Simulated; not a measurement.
# GaO2: one candidate structure, part 2 of 3

Aim: relax GaO2 from this start, quartz type (P3_121, No. 152), and see where it ends.

DFT PBE, scalar-relativistic, plane waves, PAW.

### Step 3. A loose first relaxation (candidate A)

Input file input.yaml:

```yaml
crystal:
  lattice:
    - [5.0425932629, 0.0, 0.0]
    - [-2.5212966315, 4.3670138666, 0.0]
    - [0.0, 0.0, 5.5475724268]
  atoms:
    - { symbol: Ga, position: [0.465, 0.0, 0.3333333333] }
    - { symbol: Ga, position: [0.0, 0.465, 0.6666666667] }
    - { symbol: Ga, position: [0.535, 0.535, 0.0] }
    - { symbol: O, position: [0.415, 0.272, 0.213], spin: 0.42 }
    - { symbol: O, position: [0.728, 0.143, 0.5463333333], spin: 0.42 }
    - { symbol: O, position: [0.857, 0.585, 0.8796666667], spin: 0.42 }
    - { symbol: O, position: [0.272, 0.415, 0.787], spin: 0.42 }
    - { symbol: O, position: [0.143, 0.728, 0.4536666667], spin: 0.42 }
    - { symbol: O, position: [0.585, 0.857, 0.1203333333], spin: 0.42 }
basis:
  ecutwfc: 420
kpoints:
  mp_grid: { grid: [6, 6, 4] }
hamiltonian:
  xc: pbe
scf:
  occupations: { method: gaussian, width: 0.1 }
  lower_state_search: "off"
output:
  forces: true
  stress: true
  eigenvalues: true
  populations: true
magnetization:
  spin_polarized: true
relax:
  adjacent_minimum: "off"
  f_tol: 0.04
  max_steps: 70
  cell: { stress_tol: 0.4 }
```

On the command line:

```sh
> dft run input.yaml --threads 1 --pin off --max-ram 2560MiB --backend cpu --events-out ev --progress --plain --runs-dir out
```

Standard output:

```text
Warning: RAYON_NUM_THREADS=1 ignored (pool sized by the plan → 1); use --threads N
Engine: dft, aarch64-unknown-linux-gnu
Pseudopotentials: kind: paw
Pseudopotential: Ga, paw, valence charge 13, recommended cutoff 420 eV (normal), Ga.paw
Pseudopotential: O, paw, valence charge 6, recommended cutoff 420 eV (normal), O.paw
Functional definition: PBE
  parameter kappa = 0.804
  parameter beta = 0.06672455060314922
  exchange = pbe_x(kappa = kappa, mu = beta*pi^2/3)
  correlation = pbe_c(beta = beta)
Crystal: 9 atoms, lattice volume = 122.164 Å³
Basis set: ecut = 420 eV, 2425 PW (Γ), exchange–correlation on 72×72×80 points (8 copies of the dense FFT grid, shifted against one another)
Bands: 48, of which v1, the nominal top of the filled ones, is band 38 counted from 1 (37 counted from 0)
Symmetry: 6 space group operations
Space group: P3121 (ITA 152), of the structure as read, at distance tolerance 5.0e-5 Å
Magnetic group: BNS 152.33 (UNI 1263), of the structure as read, at distance tolerance 5.0e-5 Å
k-points: 24 of 144 (time reversal used)
Non-local potential: Ga, projectors of the file, l = 0: 2, l = 1: 2, l = 2: 3, l = 3: 1
Non-local potential: O, projectors of the file, l = 0: 2, l = 1: 2, l = 2: 1
PAW form: soft (Blöchl's): semilocal exchange-correlation on the pseudo side does not see the compensation charge
PAW one-centre angular grid: Ga, 590 points (default); XC on 64 Gauss nodes
PAW one-centre angular grid: O, 110 points (default); XC on 64 Gauss nodes
Initial density: superposition of atomic densities (chi_scale 0.1, normalization cell, long waves kept (reshape's long-wave potential 0.04 eV rms))
Starting moments: Σ|m| = 2.52 μB on 6 of 9 sites
Initial wavefunctions: pseudopotential atomic-orbital guess
Functional: x = pbe(κ = 0.804, μ = 0.2195149727645171), c = pbe(β = 0.06672455060314922)
SCF iter   1: F=—  HF=-14744.442679 eV  |F-HF|=—  |Δ(HF+E_count)|=         —  Δρ=5.73e-2 (↑5.73e-2 ↓4.70e-2)  dr2=8.55e0  dr2_m=2.47e-1  M=3.000 μB ∫|m|=3.053 μB  β_m=1.00  ethr=3.10e-3  ⟨swp⟩=5.9  Hψ=8952  notcnv=0  defer=28
preconditioner: auto → Kerker (q_TF=auto, 2.515 Å⁻¹)  [metal: Δε(μ)=0.004 eV  Ē_g=19.515 eV  σ=0.100 eV  W_gap=0.02  n_scr=28 (ndim 8)  ℏωp=29.1 eV  f_vac=0.120  D(μ)=10.10/eV (n_scr^D=120)]
spin=Collinear: Kerker preconditioning applied to the charge; magnetization (m = ρ↑ − ρ↓) channel mixes plain (no charge-response kernel on spin).
SCF iter   2: F=—  HF=-14742.659812 eV  |F-HF|=—  |Δ(HF+E_count)|=    1.78e0  Δρ=3.31e-2 (↑3.31e-2 ↓3.11e-2)  dr2=4.00e0  dr2_m=1.38e-2  M=3.000 μB ∫|m|=3.106 μB  β_m=1.00  ethr=3.10e-3  ⟨swp⟩=2.1  Hψ=4574  notcnv=0  defer=141
SCF iter   3: F=—  HF=-14741.460185 eV  |F-HF|=—  |Δ(HF+E_count)|=    1.20e0  Δρ=1.13e-2 (↑1.13e-2 ↓1.09e-2)  dr2=5.37e-1  dr2_m=6.43e-3  M=3.000 μB ∫|m|=3.123 μB  β_m=1.00  ethr=3.10e-3  ⟨swp⟩=3.0  Hψ=5032  notcnv=0  defer=141
SCF iter   4: F=—  HF=-14741.316555 eV  |F-HF|=—  |Δ(HF+E_count)|=   1.44e-1  Δρ=4.97e-3 (↑4.43e-3 ↓4.97e-3)  dr2=1.89e-1  dr2_m=8.79e-4  M=3.000 μB ∫|m|=3.127 μB  β_m=1.00  ethr=7.15e-4  ⟨swp⟩=2.0  Hψ=4259  notcnv=0  defer=141
SCF iter   5: F=—  HF=-14741.336853 eV  |F-HF|=—  |Δ(HF+E_count)|=   2.03e-2  Δρ=7.48e-3 (↑5.48e-3 ↓7.48e-3)  dr2=7.43e-2  dr2_m=2.93e-3  M=3.000 μB ∫|m|=3.125 μB  β_m=0.30  ethr=2.52e-4  ⟨swp⟩=2.1  Hψ=4077  notcnv=0  defer=141
SCF iter   6: F=—  HF=-14741.333632 eV  |F-HF|=—  |Δ(HF+E_count)|=   3.22e-3  Δρ=4.28e-3 (↑3.04e-3 ↓4.28e-3)  dr2=3.99e-2  dr2_m=1.18e-3  M=3.000 μB ∫|m|=3.128 μB  β_m=1.00  ethr=9.90e-5  ⟨swp⟩=2.0  Hψ=3251  notcnv=0  defer=141
SCF iter   7: F=—  HF=-14741.350782 eV  |F-HF|=—  |Δ(HF+E_count)|=   1.72e-2  Δρ=1.28e-3 (↑1.28e-3 ↓1.28e-3)  dr2=3.22e-3  dr2_m=6.13e-5  M=3.000 μB ∫|m|=3.127 μB  β_m=1.00  ethr=5.32e-5  ⟨swp⟩=2.0  Hψ=3232  notcnv=0  defer=141
SCF iter   8: F=—  HF=-14741.355219 eV  |F-HF|=—  |Δ(HF+E_count)|=   4.44e-3  Δρ=1.00e-3 (↑9.81e-4 ↓1.00e-3)  dr2=2.12e-3  dr2_m=4.97e-6  M=3.000 μB ∫|m|=3.129 μB  β_m=1.00  ethr=4.30e-6  ⟨swp⟩=1.0  Hψ=2160  notcnv=0  defer=141
SCF iter   9: F=—  HF=-14741.361019 eV  |F-HF|=—  |Δ(HF+E_count)|=   5.80e-3  Δρ=5.33e-4 (↑3.25e-4 ↓5.33e-4)  dr2=3.93e-4  dr2_m=1.91e-5  M=3.000 μB ∫|m|=3.129 μB  β_m=1.00  ethr=2.82e-6  ⟨swp⟩=2.0  Hψ=4304  notcnv=0  defer=141
SCF iter  10: F=—  HF=-14741.361433 eV  |F-HF|=—  |Δ(HF+E_count)|=   4.13e-4  Δρ=3.08e-4 (↑3.03e-4 ↓3.08e-4)  dr2=2.46e-4  dr2_m=1.68e-6  M=3.000 μB ∫|m|=3.130 μB  β_m=1.00  ethr=5.25e-7  ⟨swp⟩=1.5  Hψ=2713  notcnv=0  defer=141
SCF iter  11: F=—  HF=-14741.361606 eV  |F-HF|=—  |Δ(HF+E_count)|=   1.74e-4  Δρ=2.45e-4 (↑1.50e-4 ↓2.45e-4)  dr2=5.57e-5  dr2_m=3.61e-6  M=3.000 μB ∫|m|=3.131 μB  β_m=0.30  ethr=3.28e-7  ⟨swp⟩=2.0  Hψ=3950  notcnv=0  defer=141
Mixer restart at iter 11: flushing history
spin-set hold released at iteration 11 (site moments contracting): the magnetisation degrees of freedom join the quasi-Newton model from the next iteration; the mixer history was flushed
SCF iter  12: F=—  HF=-14741.361699 eV  |F-HF|=—  |Δ(HF+E_count)|=   9.23e-5  Δρ=1.78e-4 (↑1.13e-4 ↓1.78e-4)  dr2=3.71e-5  dr2_m=2.17e-6  M=3.000 μB ∫|m|=3.131 μB  β_m=0.65  ethr=7.43e-8  ⟨swp⟩=1.5  Hψ=2663  notcnv=0  defer=144
SCF iter  13: F=—  HF=-14741.361799 eV  |F-HF|=—  |Δ(HF+E_count)|=   1.00e-4  Δρ=4.75e-5 (↑2.94e-5 ↓4.75e-5)  dr2=7.01e-6  dr2_m=3.34e-7  M=3.000 μB ∫|m|=3.132 μB  β_m=0.56  ethr=4.94e-8  ⟨swp⟩=2.0  Hψ=3970  notcnv=0  defer=144
SCF iter  14: F=—  HF=-14741.361792 eV  |F-HF|=—  |Δ(HF+E_count)|=   6.49e-6  Δρ=2.57e-5 (↑1.76e-5 ↓2.57e-5)  dr2=3.53e-6  dr2_m=1.86e-7  M=3.000 μB ∫|m|=3.133 μB  β_m=0.78  ethr=9.34e-9  ⟨swp⟩=2.0  Hψ=3658  notcnv=0  defer=144
SCF iter  15: F=—  HF=-14741.361794 eV  |F-HF|=—  |Δ(HF+E_count)|=   1.82e-6  Δρ=8.72e-6 (↑6.98e-6 ↓8.72e-6)  dr2=7.04e-7  dr2_m=9.13e-9  M=3.000 μB ∫|m|=3.133 μB  β_m=0.89  ethr=4.70e-9  ⟨swp⟩=2.8  Hψ=3917  notcnv=0  defer=144
iter 16 did not close the SCF: its close was put off for a magnetic moment that had not settled (scf_convergence_deferred on its scf_iter line)
SCF iter  16: F=-14741.361794 eV  HF=-14741.361794 eV  |F-HF|=1.53e-8  |Δ(HF+E_count)|=   3.14e-7  Δρ=4.41e-6 (↑2.23e-6 ↓4.41e-6)  dr2=6.60e-8  dr2_m=5.88e-9  M=3.000 μB ∫|m|=3.133 μB  β_m=0.95  ethr=1.33e-10  ⟨swp⟩=10.7  Hψ=9880  notcnv=0
iter 17 did not close the SCF: its close was put off until two iterations running show no level that it waits for move by more than its bar (scf_convergence_deferred on its scf_iter line)
SCF iter  17: F=-14741.361794 eV  HF=-14741.361794 eV  |F-HF|=4.71e-10  |Δ(HF+E_count)|=   3.24e-8  Δρ=1.88e-6 (↑1.88e-6 ↓1.41e-6)  dr2=9.92e-9  dr2_m=4.58e-10  M=3.000 μB ∫|m|=3.133 μB  β_m=0.96  ethr=8.80e-11  ⟨swp⟩=1.8  Hψ=7077  notcnv=0
SCF iter  18: F=-14741.361794 eV  HF=-14741.361794 eV  |F-HF|=7.09e-11  |Δ(HF+E_count)|=   2.51e-9  Δρ=6.21e-7 (↑5.79e-7 ↓6.21e-7)  dr2=2.18e-9  dr2_m=2.44e-11  M=3.000 μB ∫|m|=3.133 μB  ethr=1.32e-11  ⟨swp⟩=2.1  Hψ=6664  notcnv=0
SCF 1 converged in 18 iterations: F = -14741.361794 eV  dr2 = 2.18e-9
relax step   1: F+E_penalty+E_count = -14741.36179444 eV  Δ(F+E_penalty+E_count) = +0.000e0 eV  max|allowed force component| = 3.041e0 eV/Å  Δτ_max = 0.0000 Å  P = +53.542 GPa  Ω = 122.164 Å³  (18 SCF iters, dr2 threshold 1.00e-7 eV, accepted)
[... from here on, the SCF cycles and remarks between the steps are left out ...]
relax step   2: F+E_penalty+E_count = -14745.46427518 eV  Δ(F+E_penalty+E_count) = -4.102e0 eV  max|allowed force component| = 1.521e0 eV/Å  Δτ_max = 0.0066 Å  P = +21.414 GPa  Ω = 140.387 Å³  energy of the carried Pulay correction = -7.486e-2 eV  (10 SCF iters, dr2 threshold 9.00e-7 eV, accepted)
relax step   3: F+E_penalty+E_count = -14747.09689082 eV  Δ(F+E_penalty+E_count) = -1.633e0 eV  max|allowed force component| = 7.932e-1 eV/Å  Δτ_max = 0.2000 Å  P = +6.308 GPa  Ω = 141.781 Å³  energy of the carried Pulay correction = -8.017e-2 eV  (10 SCF iters, dr2 threshold 9.00e-7 eV, accepted)
relax step   4: F+E_penalty+E_count = -14747.51396300 eV  Δ(F+E_penalty+E_count) = -4.171e-1 eV  max|allowed force component| = 3.406e-1 eV/Å  Δτ_max = 0.1952 Å  P = -4.164 GPa  Ω = 138.198 Å³  energy of the carried Pulay correction = -6.642e-2 eV  (9 SCF iters, dr2 threshold 9.00e-7 eV, accepted)
relax step   5: F+E_penalty+E_count = -14747.75807178 eV  Δ(F+E_penalty+E_count) = -2.441e-1 eV  max|allowed force component| = 5.194e-2 eV/Å  Δτ_max = 0.1072 Å  P = -1.267 GPa  Ω = 129.153 Å³  energy of the carried Pulay correction = -2.999e-2 eV  (9 SCF iters, dr2 threshold 9.00e-7 eV, accepted)
relax step   6: F+E_penalty+E_count = -14747.81621358 eV  Δ(F+E_penalty+E_count) = -5.814e-2 eV  max|allowed force component| = 1.117e-1 eV/Å  Δτ_max = 0.0486 Å  P = -1.637 GPa  Ω = 125.219 Å³  energy of the carried Pulay correction = -1.332e-2 eV  (7 SCF iters, dr2 threshold 9.00e-7 eV, accepted)
relax step   7: F+E_penalty+E_count = -14747.87511504 eV  Δ(F+E_penalty+E_count) = -5.890e-2 eV  max|allowed force component| = 2.374e-1 eV/Å  Δτ_max = 0.0477 Å  P = -1.390 GPa  Ω = 120.189 Å³  energy of the carried Pulay correction = +8.787e-3 eV  (10 SCF iters, dr2 threshold 9.00e-7 eV, accepted)
relax step   8: F+E_penalty+E_count = -14748.09234227 eV  Δ(F+E_penalty+E_count) = -2.172e-1 eV  max|allowed force component| = 3.267e-1 eV/Å  Δτ_max = 0.0556 Å  P = -1.853 GPa  Ω = 114.845 Å³  energy of the carried Pulay correction = +3.330e-2 eV  (9 SCF iters, dr2 threshold 9.00e-7 eV, accepted)
relax step   9: F+E_penalty+E_count = -14748.14409476 eV  Δ(F+E_penalty+E_count) = -5.175e-2 eV  max|allowed force component| = 3.992e-1 eV/Å  Δτ_max = 0.0523 Å  P = -0.595 GPa  Ω = 109.542 Å³  energy of the carried Pulay correction = +5.875e-2 eV  (8 SCF iters, dr2 threshold 9.00e-7 eV, accepted)
relax step  10: F+E_penalty+E_count = -14748.20048648 eV  Δ(F+E_penalty+E_count) = -5.639e-2 eV  max|allowed force component| = 2.849e-1 eV/Å  Δτ_max = 0.0888 Å  P = -0.819 GPa  Ω = 111.099 Å³  energy of the carried Pulay correction = +5.115e-2 eV  (8 SCF iters, dr2 threshold 9.00e-7 eV, accepted)
relax step  11: F+E_penalty+E_count = -14748.22710987 eV  Δ(F+E_penalty+E_count) = -2.662e-2 eV  max|allowed force component| = 1.681e-1 eV/Å  Δτ_max = 0.0538 Å  P = +0.002 GPa  Ω = 108.570 Å³  energy of the carried Pulay correction = +6.354e-2 eV  (7 SCF iters, dr2 threshold 9.00e-7 eV, accepted)
relax step  12: F+E_penalty+E_count = -14748.24220390 eV  Δ(F+E_penalty+E_count) = -1.509e-2 eV  max|allowed force component| = 2.843e-2 eV/Å  Δτ_max = 0.0222 Å  P = -0.097 GPa  Ω = 109.367 Å³  energy of the carried Pulay correction = +5.961e-2 eV  (6 SCF iters, dr2 threshold 9.00e-7 eV, accepted)
relax step  13: F+E_penalty+E_count = -14748.24742524 eV  Δ(F+E_penalty+E_count) = -5.221e-3 eV  max|allowed force component| = 3.200e-2 eV/Å  Δτ_max = 0.0000 Å  P = -0.125 GPa  Ω = 109.367 Å³  stress off target by 8.51e-1 GPa  SCF on the basis re-selected at this cell (its energy is not comparable with the rows above)  (6 SCF iters)
relax step  14: F+E_penalty+E_count = -14748.25045946 eV  Δ(F+E_penalty+E_count) = -3.034e-3 eV  max|allowed force component| = 2.194e-2 eV/Å  Δτ_max = 0.0037 Å  P = +0.097 GPa  Ω = 108.976 Å³  energy of the carried Pulay correction = +1.547e-3 eV  (5 SCF iters, dr2 threshold 9.00e-7 eV, accepted)
relax step  15: F+E_penalty+E_count = -14748.24901573 eV  Δ(F+E_penalty+E_count) = +1.444e-3 eV  max|allowed force component| = 2.174e-2 eV/Å  Δτ_max = 0.0000 Å  P = +0.075 GPa  Ω = 108.976 Å³  stress off target by 1.83e-1 GPa  SCF on the basis re-selected at this cell (its energy is not comparable with the rows above)  (4 SCF iters)
basis re-selected at this cell: Δ(F+E_penalty+E_count) = +1.444e-3 eV, ΔP = -0.021 GPa vs the last step (what re-selecting the basis moved, of the pressure what is left beyond the Pulay correction that the steps carried, after the strain that the cell walked since its last selection, with what the two solves' SCF thresholds leave and, on support functions, any second-order correction that the steps lacked; it is no measure of the basis error at this ecutwfc). This SCF's stress stands 1.83e-1 GPa from its target on what of the cell is left free (relax.cell.stress_tol is 4.00e-1 GPa) and its largest allowed force component is 2.17e-2 eV/Å (relax.f_tol is 4.00e-2 eV/Å): within both
SCF converged after 4 iterations
Magnetization: 1.5000 μB (38.2500 up, 36.7500 down)
Absolute magnetization: 1.6090 μB (∫|ρ↑−ρ↓|, with the PAW one-centre terms)
Spin contamination: 0.0041 ħ² per cell (⟨S²⟩ above its minimum at these occupations)
Per-site moments (μB) at R_I (Å): [(-0.0001576295256068669, 0.7650836856984835), (-0.00015762952560687267, 0.7650836856984838), (-0.00015762952560689777, 0.7650836856984827), (0.22464274405310033, 0.7650836856984837), (0.22464274405309995, 0.7650836856984838), (0.22464274405309984, 0.7650836856984842), (0.2246427440530997, 0.7650836856984838), (0.22464274405310009, 0.7650836856984835), (0.22464274405310006, 0.7650836856984827)]
Free energy (F): -14748.249016 eV
Harris-Foulkes:  -14748.249016 eV  (|F-HF|=2.02e-9)
Internal energy: -14748.249010 eV  (E = F + TS)
E sigma→0 (E₀):  -14748.249013 eV
Entropy (-TS):   -0.000006 eV (-0.001 meV/atom)
Fermi energy:    5.550900 eV
--- Per-component energies (eV) ---
  E_band       = -283.035102
  E_kinetic    = 1381.672791
  E_local      = -8133.190889  (includes V_loc(G=0)·N_el)
  E_nonlocal   = 1585.989481
  E_hartree    = 3546.403766
  E_xc         = -638.840203
  E_vxc        = -725.049199  (∫ρ·V_xc dr)
  E_paw        = -6936.135694  (= ΣΔE_a)
  E_vpaw       = -1485.276757  (= ΣTr[D̂ρ^β])
  E_aug_tail   = 0.013778  (compensation charges beyond the density's cutoff)
  E_ewald      = -5554.162041
  E_smearing   = -0.000006  (= −TS)
  E_closure    = -0.000000  (closes the sum)
  Σ components = -14748.249016   (vs F -14748.249016, Δ=0.00e0)
--- Forces (eV/Å), atoms counted from 1 ---
  atom   1  Ga    -0.02173645    -0.00000000    -0.00000000
  atom   2  Ga     0.01086822    -0.01882432    -0.00000000
  atom   3  Ga     0.01086822     0.01882432    -0.00000000
  atom   4  O      0.00003285    -0.01804455     0.00832115
  atom   5  O      0.01561062     0.00905072     0.00832115
  atom   6  O     -0.01564346     0.00899383     0.00832115
  atom   7  O     -0.01564346    -0.00899383    -0.00832115
  atom   8  O      0.00003285     0.01804455    -0.00832115
  atom   9  O      0.01561062    -0.00905072    -0.00832115
  max |Σ_I F_I| component: 1.39e-17 eV/Å
--- Stress (GPa, compression-positive) ---
        0.021078       0.000000      -0.000000
        0.000000       0.021078      -0.000000
       -0.000000      -0.000000       0.183280
  P = ⅓ Tr σ = 0.0751 GPa (0.751 kbar)
--- Band table (eV; the first three rows and the last of 48) ---
  k-point 0 ↑: bands = ["-13.5092", "-12.7000", "-12.7000", "-11.6116", "-11.6116", "-11.4591", "-7.7666", "-7.7666", "-7.7036", "-7.7026", "-7.6712", "-7.6712", "-7.6110", "-7.6110", "-7.5979", "-7.4924", "-7.2010", "-7.2010", "-7.1343", "-7.1343", "-6.7591", "-1.0234", "-1.0234", "0.1927", "0.6221", "0.9694", "0.9694", "2.0940", "3.3336", "3.3336", "3.4709", "3.4996", "3.5812", "3.5812", "4.3422", "4.3422", "5.9198", "5.9198", "6.0729", "7.8437", "12.6202", "12.6202", "13.8046", "13.8046", "15.2116", "15.3299", "15.9278", "16.3374"]
[... 3 lines left out ...]
--- Relaxed structure (13 steps of the walk, 13 accepted, 2 SCFs on fresh bases) ---
  F+E_penalty+E_count = -14748.24901573 eV   max|allowed force component| = 2.174e-2 eV/Å   (the final SCF, on the basis selected at the relaxed cell)
  cell:  # Å, volume = 108.9763 Å³
    - [5.224936985341856, 2.991128887866828e-11, -1.3222821404489722e-16]
    - [-2.612468492696832, 4.524928162463972, 6.338784255243072e-17]
    - [-1.4546991122193047e-16, -3.463270341618252e-18, 4.609346066782119]
  atoms:
    - { symbol: Ga, position: [0.3733865931317212, 3.3144372948527407e-18, 0.33333333333333337] }
    - { symbol: Ga, position: [4.657167894206685e-17, 0.3733865931317211, 0.6666666666666669] }
    - { symbol: Ga, position: [0.6266134068682789, 0.6266134068682792, 5.37673297858451e-18] }
    - { symbol: O, position: [0.34823185576513116, 0.33541347923900694, 0.257812627673328] }
    - { symbol: O, position: [0.664586520760993, 0.012818376526124158, 0.5911459610066613] }
    - { symbol: O, position: [0.987181623473876, 0.6517681442348688, 0.9244792943399948] }
    - { symbol: O, position: [0.335413479239007, 0.3482318557651311, 0.7421873723266721] }
    - { symbol: O, position: [0.012818376526124232, 0.6645865207609933, 0.40885403899333866] }
    - { symbol: O, position: [0.6517681442348688, 0.9871816234738756, 0.07552070566000538] }
--- Löwdin populations: 9 sites ---
  site symbol       q [e]    m [muB]
     0     Ga     11.9298    -0.0221
     1     Ga     11.9298    -0.0221
     2     Ga     11.9298    -0.0221
     3      O      6.4930     0.2619
     4      O      6.4930     0.2619
     5      O      6.4930     0.2619
     6      O      6.4930     0.2619
     7      O      6.4930     0.2619
     8      O      6.4930     0.2619
  spilling = 0.003368 (of n_electrons = 75.000000)
```

Wall time 10 min (1 thread of Arm Neoverse V1, shared host); peak memory 0.48 GiB.

Relaxation path:

| step | energy from step 1 (eV/cell) | largest force component (eV/Å) | pressure (GPa) | volume (Å³) |
| --- | --- | --- | --- | --- |
| 1 | 0.0000 | 3.0410 | 53.54 | 122.16 |
| 2 | -4.1025 | 1.5209 | 21.41 | 140.39 |
| 3 | -5.7351 | 0.7932 | 6.31 | 141.78 |
| 4 | -6.1522 | 0.3406 | -4.16 | 138.20 |
| 5 | -6.3963 | 0.0519 | -1.27 | 129.15 |
| 6 | -6.4544 | 0.1117 | -1.64 | 125.22 |
| 7 | -6.5133 | 0.2374 | -1.39 | 120.19 |
| 8 | -6.7305 | 0.3267 | -1.85 | 114.84 |
| 9 | -6.7823 | 0.3992 | -0.59 | 109.54 |
| 10 | -6.8387 | 0.2849 | -0.82 | 111.10 |
| 11 | -6.8653 | 0.1681 | 0.00 | 108.57 |
| 12 | -6.8804 | 0.0284 | -0.10 | 109.37 |
| 13 | -6.8856 | 0.0320 | -0.12 | 109.37 |
| 14 | -6.8887 | 0.0219 | 0.10 | 108.98 |
| 15 | -6.8872 | 0.0217 | 0.08 | 108.98 |

Step 1 is the start. Steps 13, 15 each repeat the geometry before them on a plane-wave basis chosen anew, so the energy can jump there without any move.

|  | before | after | change |
| --- | --- | --- | --- |
| a (Å) | 5.043 | 5.225 | +3.6 % |
| b (Å) | 5.043 | 5.225 | +3.6 % |
| c (Å) | 5.548 | 4.609 | -16.9 % |
| volume (Å³/atom) | 13.57 | 12.11 | -10.8 % |
| shortest distance (Å) | 1.649 | 1.855 | +12.5 % |
| space group (0.01 Å) | P3_121 | P3_121 | same |

Forces and stress were held to the start's 6 operations: a distortion of lower symmetry was not tested.

Per atom:

```tsv
atom	moment in the atom's sphere (μB)	Löwdin electrons
Ga1	0.00	11.93
Ga2	0.00	11.93
Ga3	0.00	11.93
O4	0.22	6.49
O5	0.22	6.49
O6	0.22	6.49
O7	0.22	6.49
O8	0.22	6.49
O9	0.22	6.49
```

The Löwdin counts miss 0.25 of the 75 electrons, which the atomic orbitals do not span, so they are no charges.

[end of part 2 of 3]
